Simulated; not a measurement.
# TiOs: the cost of one run

Program: an electronic-structure code. Level of theory: DFT PBE, scalar-relativistic, plane waves, PAW. These are calculated values, not measurements.

1 further run of the same task is left out (set aside as unsound or not needed).

## Step 1: The structure to begin with

The structure is cubic, space group Pm-3m (No. 221). Conventional cell: a = 3.080 Å, b = 3.080 Å, c = 3.080 Å, α = 90.00°, β = 90.00°, γ = 90.00°. Around Ti (site symmetry m-3m) lie 8 Os at 2.67 Å. Os (site symmetry m-3m) is surrounded by 8 Ti at 2.67 Å.

Structure file:

```xyz
2
Lattice="3.0800 0.0000 0.0000 0.0000 3.0800 0.0000 0.0000 0.0000 3.0800" Properties=species:S:1:pos:R:3 pbc="T T T"
Ti    1.5400    1.5400    1.5400
Os    0.0000    0.0000    0.0000
```

The structure comes from the Crystallography Open Database.

## Step 2: One atom moved

The change: atom 2 (Os) moved by 0.09 Å.

The input, input.yaml:

```yaml
crystal:
  lattice:
    - [3.08, 0.0, 0.0]
    - [0.0, 3.08, 0.0]
    - [0.0, 0.0, 3.08]
  atoms:
    - { symbol: Ti, position: [0.5, 0.5, 0.5] }
    - { symbol: Os, position: [0.0, 0.0292207792, 0.0] }
basis:
  ecutwfc: 420
kpoints:
  mp_grid: { grid: [12, 12, 12] }
hamiltonian:
  xc: pbe
scf:
  occupations: { method: gaussian, width: 0.1 }
output:
  forces: true
  stress: true
  eigenvalues: true
  write_density: true
  write_potential: true
  elf: true
  volumetric_format: npy
```

On the command line:

```
$ dft run input.yaml --threads 1 --pin off --max-ram 1331MiB --backend cpu --events-out ev --progress --plain --runs-dir out
```

Q: Estimate wall time and peak memory on 1 thread of an x86-64 CPU, shared host.

About 18 s, with a peak of 0.42 GiB.
